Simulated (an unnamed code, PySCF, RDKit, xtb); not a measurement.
**C2H3GeNa: from the formula to a structure**

Only the formula C2H3GeNa is given. Aim: find the structure of lowest free energy at 298.15 K, then its properties.

Plan: many cheap relaxations first (GFN2-xTB), then density-functional screening, relaxation at B3LYP-D3(BJ)/def2-SVP, vibrations and a final energy. The numbers are computed, not measured.

7 further runs of the same task are left out: 7 set aside as unsound or not needed.

## Step 1: Drawing up candidates

A program enumerates the bonding patterns with one Lewis structure each (two rings at most, one unusual centre or charged pair), with their diastereomers. O–O, O–halogen and N–halogen bonds and N–N–N chains are not drawn. That gives 68 candidates.

c022 [CH2+][Na-][C]#[GeH]; c071 [Na][C]1=[GeH][CH2]1; c106 [CH]/[CH]=[GeH]/[Na]; c109 [Na]/[CH]=[CH]/[GeH]; c118 [CH3][Ge]1=[C+][Na-]1; c119 C=[CH][Ge][Na]; c148 [CH2]=[Ge]1[CH+][Na-]1; c156 [C+]#[Ge-]([CH3])[Na]; c157 C[C]#[Ge][Na]; c160 [CH+]=[GeH-]=[CH][Na]; c216 [CH2]1[C@@H]2[Na-][Ge+]12; c219 [CH]#[Ge][CH2][Na]; c223 [Na][Ge@@H-]1=[C+][CH2]1; c227 [CH2]1[C+]2[Na-][Ge@H]12; c249 [C]=[CH][GeH2][Na] (triplet); c261 [Na][C]#[C][GeH3]; c274 [Na][C]1=[CH][GeH2]1; c282 C#[C][GeH+][NaH-]; c286 [C]=[C]([Na])[GeH3] (triplet); c348 [Na][C][CH]=[GeH2]; c352 [C+]1=[GeH][CH2][Na-]1; c363 [C+]#[GeH-][CH2][Na]; c368 [CH]/[CH]=[GeH]\[Na] (triplet); c370 C[C]1=[Ge+][Na-]1; c375 C=[C]=[GeH][Na]; c395 [Na][CH2][CH]=[Ge]; c397 [Na][C@@H]1[C][GeH2]1; c418 [Na][C@@H]1[CH2][Ge]1 (triplet); c420 [Na][C@@H]1[CH2][Ge]1; c425 [Na-]1[C+]2[GeH2][C@H]12; c430 [CH]/[CH]=[GeH]\[Na]; c465 C=[C]([Na])[GeH]; c466 [Na][C@@H]1[C][GeH2]1 (triplet); c472 [Na][GeH]1[CH]=[CH]1; c492 [CH]/[CH]=[GeH]/[Na] (triplet); c493 [Na]/[CH]=[CH]/[GeH] (triplet); c497 [Na][CH2][CH]=[Ge] (triplet); c508 C=[C]=[Ge+][NaH-]; c535 C=[C]1[Na-][GeH+]1; c600 [Na]/[CH]=[CH]\[GeH]; and 28 more.

Candidates are built by distance geometry, with a force field where one applies, in up to four conformers (letters a to d). 6 starts with atoms placed at random are added, to find patterns that the rules miss.

## Step 2: First filter: tight binding

All 80 starts are relaxed the same way. One of them, c783a (enumerated, embedded by distance geometry and UFF), in full:

File start.xyz:

```xyz
7
c783a
C      0.177427    -0.298750     1.699315
C      0.774209     0.622995     0.898851
Ge     1.400737     0.147882    -0.870168
Na     0.861374    -2.443280    -1.408901
H     -0.122036    -0.060522     2.654214
H      0.030448    -1.321985     1.319622
H      0.886986     1.618304     1.290985
```

Launch:

```sh
$ xtb start.xyz --gfn 2 --opt --uhf 2
```

Output, shortened:

```text
* xtb version 6.7.1
[...]
          :  # basis functions                  25          :
[...]
          :  # electrons                        16          :
[...]
          :  Hamiltonian                  GFN2-xTB          :
[...]
          :  net charge                          0          :
          :  unpaired electrons                  2          :
[...]
   *** convergence criteria satisfied after 15 iterations ***
[...]
   *** GEOMETRY OPTIMIZATION CONVERGED AFTER 13 ITERATIONS ***
[...]
   *** convergence criteria satisfied after 3 iterations ***
[...]
         ::                     SUMMARY                     ::
         :::::::::::::::::::::::::::::::::::::::::::::::::::::
         :: total energy              -7.850296948180 Eh    ::
         :: gradient norm              0.000214400098 Eh/a0 ::
         :: HOMO-LUMO gap              1.220934469842 eV    ::
         ::.................................................::
         :: SCC energy                -7.956891646402 Eh    ::
         :: -> isotropic ES            0.024103507845 Eh    ::
         :: -> anisotropic ES          0.001442362944 Eh    ::
         :: -> anisotropic XC          0.004858386577 Eh    ::
         :: -> dispersion             -0.003895703054 Eh    ::
         :: repulsion energy           0.106594698223 Eh    ::
         :: add. restraining           0.000000000000 Eh    ::
         :: total charge               0.000000000000 e     ::
         :::::::::::::::::::::::::::::::::::::::::::::::::::::
[...]
         9        1.0000           -0.2323579              -6.3228 (HOMO)
        10                         -0.1874894              -5.1018 (LUMO)
[...]
          | TOTAL ENERGY               -7.850296948180 Eh   |
          | GRADIENT NORM               0.000214400098 Eh/α |
          | HOMO-LUMO GAP               1.220934469842 eV   |
           -------------------------------------------------
[...]
```

## Step 3: The minima found

72 of the 80 relaxations converged; 30 ended on a minimum already found. 

| label | start | SMILES after | spin | energy (kcal/mol) | note |
| --- | --- | --- | --- | --- | --- |
| c282a | drawn | [CH][C][Ge][NaH2] ‡ | singlet | 0.0 | H-bridged |
| c854a | drawn | [NaH][Ge]1[CH][CH]1 ‡ | singlet | 6.0 | bonds changed |
| c808a | drawn and random | [NaH][Ge]1[CH][CH]1 ‡ | singlet | 6.4 | bonds changed |
| c772a | drawn | [CH2][C]1[NaH][Ge]1 ‡ | singlet | 12.8 | bonds changed |
| c535a | drawn and random | [CH2][C]1[NaH][Ge]1 ‡ | singlet | 12.8 | bonds changed |
| c227a | drawn | [CH2][C]1[NaH][Ge]1 ‡ | singlet | 12.8 | bonds changed |
| c727a | drawn | C#[C][GeH2][Na] | singlet | 13.9 | bonds changed |
| c689a | drawn | C#[C][GeH2][Na] | singlet | 13.9 |  |
| c370a | drawn | [CH3][C]1[Na][Ge]1 ‡ | singlet | 15.2 |  |
| c664a | drawn | [CH3][C]1[Na][Ge]1 ‡ | singlet | 15.5 |  |
| c119a | drawn | C=[CH][Ge][Na] | singlet | 15.7 |  |
| c781 | random and drawn | [H]1[Na]2[H][Ge]1[CH][C]2 ‡ | singlet | 16.1 | H-bridged |
| c216a | drawn and random | [CH2]1[CH]2[Na][Ge]12 ‡ | singlet | 20.1 |  |
| c914 | random | [H]1[Na][CH][CH][Ge]1 ‡ | singlet | 24.4 | H-bridged |
| c256 | random and drawn | [CH]1[CH][Ge][NaH]1 ‡ | singlet | 24.7 |  |
| c395b | drawn | [Na][Ge]1[CH][CH2]1 ‡ | singlet | 24.8 | bonds changed |
| c600a | drawn | [CH]1[CH][GeH][Na]1 ‡ | singlet | 26.0 | bonds changed |
| c274a | drawn | [C]1[CH][GeH2][Na]1 ‡ | singlet | 26.8 | bonds changed |
| c783a | drawn | C=[CH][Ge][Na] | triplet | 27.8 |  |
| c783b | drawn | C=[CH][Ge][Na] | triplet | 29.4 |  |
| c430a | drawn | [Na][CH][CH][GeH] ‡ | singlet | 30.5 | bonds changed |
| c109a | drawn | [Na]/[CH]=[CH]/[GeH] | singlet | 30.5 |  |

‡ marks the bonded skeleton alone, with all bonds drawn single: no Lewis structure was assigned that passes a check against the bond lengths.

GFN2-xTB has no spin polarisation, so it can't rank spin states and is rough for open shells.

## Step 4: Second filter: single points

A choice of the minima (the low ones first, few conformers of a pattern, up to a cap) and the lowest that fell apart get a single point at r2SCAN-D4/def2-SVP on the tight-binding geometry, and one at HF/STO-3G for comparison. The lowest singlets are also tried as triplets at the same geometry (label ending in t). Within 25 kcal/mol but not screened, among others: c227a, c256. The first, c282a:

File input.yaml:

```yaml
crystal:
  periodic: [false, false, false]
  atoms:
    - {symbol: C, position_ang: [0.911686, 2.733392, 1.894344]}
    - {symbol: C, position_ang: [1.352074, 1.760210, 1.331937]}
    - {symbol: Ge, position_ang: [2.338605, 0.205689, 0.585436]}
    - {symbol: Na, position_ang: [-0.133411, 0.282544, -0.584410]}
    - {symbol: H, position_ang: [0.517910, 3.585611, 2.383431]}
    - {symbol: H, position_ang: [0.659673, -0.828260, 0.689466]}
    - {symbol: H, position_ang: [1.612429, 0.671928, -1.176321]}
basis:
  gaussian:
    orbitals: def2-SVP
hamiltonian:
  xc: r2scan
  dispersion: d4
scf:
  lower_state_search: off
```

Launch:

```sh
$ dft run input.yaml --threads 2 --pin off --max-ram 4350MiB --events-out events.jsonl --progress --plain --runs-dir runs
```

Output, shortened:

```text
Warning: RAYON_NUM_THREADS=2 ignored (pool sized by the plan → 2); use --threads N
Functional definition: r2SCAN
  name "r2SCAN"
[...]
1016 factors; their error is unknown
[...]
mean field -63041.98158799 eV, -2316.7500919689 hartree, gradient 1.2e-6 eV, S^2 0.000000; 0 other end points of the search recorded, 0 dependent functions left out
reference -63041.98160214 eV, -2316.7500924888 hartree; 29, 29 occupied and 61, 61 virtual orbitals, 1016 factors
Total energy: -63042.01913448 eV, -2316.7514717767 hartree
Checks for a lower state left out: stability, starts, cluster_reference, orbital_swaps, neighbouring_geometries, increment
```

Run time: 2.2 s. Hardware: 2 threads of Arm Neoverse V1, shared host.

Relative energies in kcal/mol, each column from its lowest structure that stays in one piece:

| label | SMILES | spin | GFN2-xTB | HF/STO-3G | r2SCAN-D4/def2-SVP |
| --- | --- | --- | --- | --- | --- |
| c370a | [CH3][C]1[Na][Ge]1 ‡ | singlet | 15.2 | 35.4 | 0.0 |
| c664a | [CH3][C]1[Na][Ge]1 ‡ | singlet | 15.5 | 36.8 | 0.3 |
| c783a | C=[CH][Ge][Na] | triplet | 27.8 | 25.7 | 7.4 |
| c783b | C=[CH][Ge][Na] | triplet | 29.4 | 28.6 | 8.3 |
| c727a | C#[C][GeH2][Na] | singlet | 13.9 | 0.1 | 14.4 |
| c689a | C#[C][GeH2][Na] | singlet | 13.9 | 0.0 | 14.5 |
| c119a | C=[CH][Ge][Na] | singlet | 15.7 | 55.0 | 15.2 |
| c216a | [CH2]1[CH]2[Na][Ge]12 ‡ | singlet | 20.1 | 34.2 | 16.2 |
| c395b | [Na][Ge]1[CH][CH2]1 ‡ | singlet | 24.8 | 55.4 | 17.1 |
| c282a | [CH][C][Ge][NaH2] ‡ | singlet | 0.0 | 63.0 | 28.5 |
| c781 | [H]1[Na]2[H][Ge]1[CH][C]2 ‡ | singlet | 16.1 | 63.3 | 30.3 |
| c914 | [H]1[Na][CH][CH][Ge]1 ‡ | singlet | 24.4 | 59.7 | 30.5 |
| c535a | [CH2][C]1[NaH][Ge]1 ‡ | singlet | 12.8 | 85.7 | 31.0 |
| c772a | [CH2][C]1[NaH][Ge]1 ‡ | singlet | 12.8 | 85.6 | 31.2 |
| c808a | [NaH][Ge]1[CH][CH]1 ‡ | singlet | 6.4 | 83.3 | 43.8 |
| c370at | [CH3][C]1[Na][Ge]1 ‡ | triplet | – | – | 47.7 |
| c348a | [H][H].[Na][C][C][GeH] ‡ | singlet | 53.5 | 87.5 | 56.8 |
| c854a | [NaH][Ge]1[CH][CH]1 ‡ | singlet | 6.0 | 100.3 | 60.1 |
| c727at | C#[C][GeH2][Na] | triplet | – | – | 82.8 |

‡ marks the bonded skeleton alone, with all bonds drawn single: no Lewis structure was assigned that passes a check against the bond lengths.

Measured from c370a, GFN2-xTB misplaces c854a by 69 kcal/mol against r2SCAN-D4/def2-SVP, so minima dropped on its energies alone could hide the lowest isomer.

## Step 5: Third filter: density-functional geometries

6 candidates are relaxed at B3LYP-D3(BJ)/def2-SVP (chosen among the lowest in one piece, with other spins of them). The first, c370a:

File input.yaml:

```yaml
crystal:
  periodic: [false, false, false]
  atoms:
    - symbol: C
      position_ang: [0.489009, 1.874254, 1.005597]
    - symbol: C
      position_ang: [1.184426, 0.605729, 0.662608]
    - symbol: Ge
      position_ang: [1.293405, -1.132526, 0.527303]
    - symbol: Na
      position_ang: [3.450898, 0.296328, -0.255977]
    - symbol: H
      position_ang: [0.360102, 2.530404, 0.137372]
    - symbol: H
      position_ang: [-0.508886, 1.651976, 1.394278]
    - symbol: H
      position_ang: [1.015904, 2.445667, 1.777609]
basis:
  gaussian:
    orbitals: def2-SVP
hamiltonian:
  xc: {name: B3LYP}
  dispersion: d3bj
scf:
  lower_state_search: "off"
relax:
  f_tol: 0.003
```

Launch:

```sh
$ dft run input.yaml --threads 2 --pin off --max-ram 4350MiB --events-out events.jsonl --progress --plain --runs-dir runs
```

Output, shortened:

```text
Warning: RAYON_NUM_THREADS=2 ignored (pool sized by the plan → 2); use --threads N
[...]
Functional definition: B3LYP
  name "B3LYP"
[...]
975 factors; integrals over basis functions are off by at most 3.5e-4 eV
[...]
mean field -63047.13174756 eV, -2316.9393568420 hartree, gradient 2.1e-6 eV, S^2 0.000000; 0 other end points of the search recorded, 0 dependent functions left out
[...]
Atom 3 at     3.364858     0.527117    -0.209962 Å, force    -0.000126     0.000014     0.000034 eV/Å
Atom 4 at     0.443920     2.488304     0.096653 Å, force    -0.000057     0.000197    -0.000079 eV/Å
Atom 5 at    -0.505596     1.758149     1.397791 Å, force    -0.000007    -0.000382    -0.000043 eV/Å
Atom 6 at     1.103803     2.403023     1.746328 Å, force     0.000007     0.000177     0.000139 eV/Å
Dipole moment:     1.099532     0.739895    -0.398880 e Å
Checks for a lower state left out: stability, starts, cluster_reference, orbital_swaps, neighbouring_geometries, increment
```

Wall time 14 s (2 threads of Arm Neoverse V1, shared host).

Energy change by step (eV): 0.0000, -0.0508, -0.0675, -0.0699, -0.0701, -0.0701, -0.0701.

After the run. Bond lengths: C1–C2 1.486 Å, C2–Ge3 1.751 Å, C2–Na4 2.465 Å, Ge3–Na4 2.826 Å, C1–H5 1.108 Å, C1–H6 1.106 Å, C1–H7 1.108 Å. Some angles: C1–C2–Ge3 163.7°, C1–C2–Na4 114.0°, Ge3–C2–Na4 82.3°, C2–Ge3–Na4 59.8°, C2–Na4–Ge3 37.9°, C2–C1–H5 113.4°, C2–C1–H6 110.5°, C2–C1–H7 113.4°, H5–C1–H6 106.0°, H5–C1–H7 106.8°.

## Step 6: Ranking at B3LYP-D3(BJ)/def2-SVP

| label | spin | r2SCAN-D4/def2-SVP (kcal/mol) | B3LYP-D3(BJ)/def2-SVP, relaxed (kcal/mol) | time | note |
| --- | --- | --- | --- | --- | --- |
| c370a | singlet | 0.0 | 0.0 | 14 s |  |
| c664a | singlet | 0.3 | 0.2 | 13 s |  |
| c689a | singlet | 14.5 | 7.5 | 37 s | same minimum as c727a |
| c727a | singlet | 14.4 | 7.5 | 40 s | rearranged to [CH][C]1[Na][GeH2]1 ‡ |
| c783a | triplet | 7.4 | 8.1 | 70 s |  |
| c783b | triplet | 8.3 | 8.1 | 61 s |  |

‡ marks the bonded skeleton alone, with all bonds drawn single: no Lewis structure was assigned that passes a check against the bond lengths.

c370a: Bond lengths: C1–C2 1.486 Å, C2–Ge3 1.751 Å, C2–Na4 2.465 Å, Ge3–Na4 2.826 Å, C1–H5 1.108 Å, C1–H6 1.106 Å, C1–H7 1.108 Å. Some angles: C1–C2–Ge3 163.7°, C1–C2–Na4 114.0°, Ge3–C2–Na4 82.3°, C2–Ge3–Na4 59.8°, C2–Na4–Ge3 37.9°, C2–C1–H5 113.4°, C2–C1–H6 110.5°, C2–C1–H7 113.4°, H5–C1–H6 106.0°, H5–C1–H7 106.8°.

c664a: Bond lengths: C1–C2 1.487 Å, C2–Ge3 1.751 Å, C2–Na4 2.454 Å, Ge3–Na4 2.822 Å, C1–H5 1.107 Å, C1–H6 1.108 Å, C1–H7 1.107 Å. Some angles: C1–C2–Ge3 163.1°, C1–C2–Na4 114.5°, Ge3–C2–Na4 82.5°, C2–Ge3–Na4 59.6°, C2–Na4–Ge3 38.0°, C2–C1–H5 111.7°, C2–C1–H6 114.3°, C2–C1–H7 111.7°, H5–C1–H6 105.9°, H5–C1–H7 106.8°.

c689a: Bond lengths: C1–C2 1.232 Å, C2–Ge3 2.015 Å, C2–Na4 2.522 Å, Ge3–Na4 2.744 Å, C1–H5 1.076 Å, Ge3–H6 1.568 Å, Ge3–H7 1.568 Å. Some angles: C1–C2–Ge3 164.5°, C1–C2–Na4 91.0°, Ge3–C2–Na4 73.5°, C2–Ge3–Na4 61.8°, C2–Na4–Ge3 44.8°, C2–C1–H5 171.4°, C2–Ge3–H6 98.4°, C2–Ge3–H7 98.4°, Na4–Ge3–H6 128.1°, Na4–Ge3–H7 128.1°.

c727a: Bond lengths: C1–C2 1.232 Å, C1–Ge3 2.015 Å, C1–Na4 2.522 Å, Ge3–Na4 2.744 Å, C2–H5 1.076 Å, Ge3–H6 1.568 Å, Ge3–H7 1.568 Å. Some angles: C2–C1–Ge3 164.5°, C2–C1–Na4 91.0°, Ge3–C1–Na4 73.5°, C1–Ge3–Na4 61.8°, C1–Na4–Ge3 44.8°, C1–C2–H5 171.4°, C1–Ge3–H6 98.4°, C1–Ge3–H7 98.4°, Na4–Ge3–H6 128.1°, Na4–Ge3–H7 128.1°.

## Step 7: Are they minima? Harmonic frequencies

The lowest few in one piece go on as finalists (c783a, c783b drop out). Harmonic vibrations at B3LYP-D3(BJ)/def2-SVP test each finalist and give the zero-point energy and the thermal terms. The first, c370a:

File input.yaml:

```yaml
crystal:
  periodic: [false, false, false]
  atoms:
    - symbol: C
      position_ang: [0.520220, 1.840451, 0.991661]
    - symbol: C
      position_ang: [1.074209, 0.492367, 0.700293]
    - symbol: Ge
      position_ang: [1.283443, -1.237578, 0.526026]
    - symbol: Na
      position_ang: [3.364858, 0.527117, -0.209962]
    - symbol: H
      position_ang: [0.443920, 2.488304, 0.096653]
    - symbol: H
      position_ang: [-0.505596, 1.758149, 1.397791]
    - symbol: H
      position_ang: [1.103803, 2.403023, 1.746328]
basis:
  gaussian:
    orbitals: def2-SVP
hamiltonian:
  xc: {name: B3LYP}
  dispersion: d3bj
scf:
  lower_state_search: "off"
phonons: {}
```

Launch:

```sh
$ dft run input.yaml --threads 2 --pin off --max-ram 4350MiB --events-out events.jsonl --progress --plain --runs-dir runs
```

Output, shortened:

```text
Warning: RAYON_NUM_THREADS=2 ignored (pool sized by the plan → 2); use --threads N
[... 2 set-up lines as earlier in the session ...]
[...]
976 factors; integrals over basis functions are off by at most 3.1e-4 eV
[...]
mean field -63047.19907538 eV, -2316.9418310939 hartree, gradient 1.7e-6 eV, S^2 0.000000; 0 other end points of the search recorded, 0 dependent functions left out
[...]
Atom 5 at    -0.505596     1.758149     1.397791 Å, force     0.000010    -0.000385    -0.000047 eV/Å
Atom 6 at     1.103803     2.403023     1.746328 Å, force    -0.000003     0.000179     0.000137 eV/Å
Dipole moment:     1.099532     0.739896    -0.398880 e Å
Vibrations: 51.36 110.42 205.65 255.47 338.87 586.95 977.89 1006.21 1300.63 1373.13 1439.69 1440.55 2963.12 3014.11 3035.01 cm⁻¹, zero-point energy 1.121999 eV
Checks for a lower state left out: stability, starts, cluster_reference, orbital_swaps, neighbouring_geometries, increment
```

Wall time 71 s (2 threads of Arm Neoverse V1, shared host).

## Step 8: c664a is a saddle point: moving off it

The lowest mode of c664a is imaginary, 57i cm⁻¹. The structure is pushed 0.25 Å along it and relaxed again.

File input.yaml:

```yaml
crystal:
  periodic: [false, false, false]
  atoms:
    - {symbol: C, position_ang: [0.563355, 1.902619, 0.930418]}
    - {symbol: C, position_ang: [1.634380, 0.987841, 0.479557]}
    - {symbol: Ge, position_ang: [3.125400, 0.331985, -0.171412]}
    - {symbol: Na, position_ang: [1.102065, -1.402301, 0.747470]}
    - {symbol: H, position_ang: [0.048104, 2.401684, 0.041279]}
    - {symbol: H, position_ang: [-0.242856, 1.399266, 1.534779]}
    - {symbol: H, position_ang: [0.992390, 2.721788, 1.589573]}
basis:
  gaussian:
    orbitals: def2-SVP
hamiltonian:
  xc: {name: B3LYP}
  dispersion: d3bj
scf:
  lower_state_search: "off"
relax:
  f_tol: 0.003
```

Launch:

```sh
$ dft run input.yaml --threads 2 --pin off --max-ram 4350MiB --events-out events.jsonl --progress --plain --runs-dir runs
```

Output, shortened:

```text
Warning: RAYON_NUM_THREADS=2 ignored (pool sized by the plan → 2); use --threads N
[...]
[... 2 set-up lines as earlier in the session ...]
[...]
976 factors; integrals over basis functions are off by at most 2.4e-4 eV
[...]
mean field -63047.15180965 eV, -2316.9400941101 hartree, gradient 2.3e-6 eV, S^2 0.000000; 0 other end points of the search recorded, 0 dependent functions left out
[...]
Atom 3 at     0.938020    -1.346140     0.187484 Å, force    -0.000391    -0.000265     0.000004 eV/Å
Atom 4 at    -0.205760     1.994383     0.175509 Å, force     0.001370    -0.000135     0.001605 eV/Å
Atom 5 at     0.047025     1.612758     1.894547 Å, force     0.000702     0.000569    -0.001618 eV/Å
Atom 6 at     0.961596     2.919051     1.129618 Å, force    -0.000993    -0.002060    -0.000349 eV/Å
Dipole moment:    -1.034786    -0.917600    -0.050700 e Å
Checks for a lower state left out: stability, starts, cluster_reference, orbital_swaps, neighbouring_geometries, increment
```

Run time: 42 s. Hardware: 2 threads of Arm Neoverse V1, shared host.

The energy changes by -0.16 kcal/mol.

## Step 9: Thermal terms of the finalists

At 298.15 K and 1 atm, ideal gas, rigid rotor and harmonic oscillator:

| label | SMILES | spin | point group | lowest mode (cm⁻¹) | zero-point (kcal/mol) | G − E (kcal/mol) |
| --- | --- | --- | --- | --- | --- | --- |
| c370a | [CH3][C]1[Na][Ge]1 ‡ | singlet | Cs | 51 | 25.9 | 6.1 |
| c727a | [CH][C]1[Na][GeH2]1 ‡ | singlet | Cs | 128 | 20.8 | 1.6 |

‡ marks the bonded skeleton alone, with all bonds drawn single: no Lewis structure was assigned that passes a check against the bond lengths.

## Step 10: Energies at the top level

Single points at CCSD(T)/def2-TZVP on the refined geometries decide the order.

c370a, CCSD(T)/def2-TZVP:

File input.yaml:

```yaml
crystal:
  periodic: [false, false, false]
  atoms:
    - symbol: C
      position_ang: [0.520220, 1.840451, 0.991661]
    - symbol: C
      position_ang: [1.074209, 0.492367, 0.700293]
    - symbol: Ge
      position_ang: [1.283443, -1.237578, 0.526026]
    - symbol: Na
      position_ang: [3.364858, 0.527117, -0.209962]
    - symbol: H
      position_ang: [0.443920, 2.488304, 0.096653]
    - symbol: H
      position_ang: [-0.505596, 1.758149, 1.397791]
    - symbol: H
      position_ang: [1.103803, 2.403023, 1.746328]
basis:
  gaussian:
    orbitals: def2-TZVP
correlation:
  method: ccsd_t
  frozen_orbitals: {C: 1, Na: 1, H: 0, Ge: 9}
```

Launch:

```sh
$ dft run input.yaml --threads 2 --pin off --max-ram 4350MiB --events-out events.jsonl --progress --plain --runs-dir runs
```

Output, shortened:

```text
Warning: RAYON_NUM_THREADS=2 ignored (pool sized by the plan → 2); use --threads N
Functional definition: HF
  name "HF"
[...]
1155 factors; integrals over basis functions are off by at most 1.0e-3 eV
[...]
mean field -62984.94886629 eV, -2314.6541781046 hartree, gradient 2.0e-6 eV, S^2 0.000000; 0 other end points of the search recorded, 0 dependent functions left out; unrestricted orbitals would lower it
12 core orbitals not correlated: weight in the atoms' cores, before any rotation towards them, 1.000 or more for the frozen orbitals, at most 0.000 for the correlated occupied ones
reference -62984.94886629 eV, -2314.6541781046 hartree; 17, 17 occupied and 131, 131 virtual orbitals, 1155 factors
second order -20.66851145 eV of doubles, -0.00000000 eV of singles
cycle   1  -20.10465334 eV  change    5.6e-1 eV  update   1.4e-1
[...]
cycle  10  -20.89828575 eV  change    3.1e-5 eV  update   2.4e-5
perturbative correction -0.96385108 eV, -0.0354208738 hartree
Total energy: -63006.81100312 eV, -2315.4575968143 hartree
```

Wall time 76 s (2 threads of Arm Neoverse V1, shared host); peak memory 1.4 GiB.

(Part 1 of 2 ends here.)
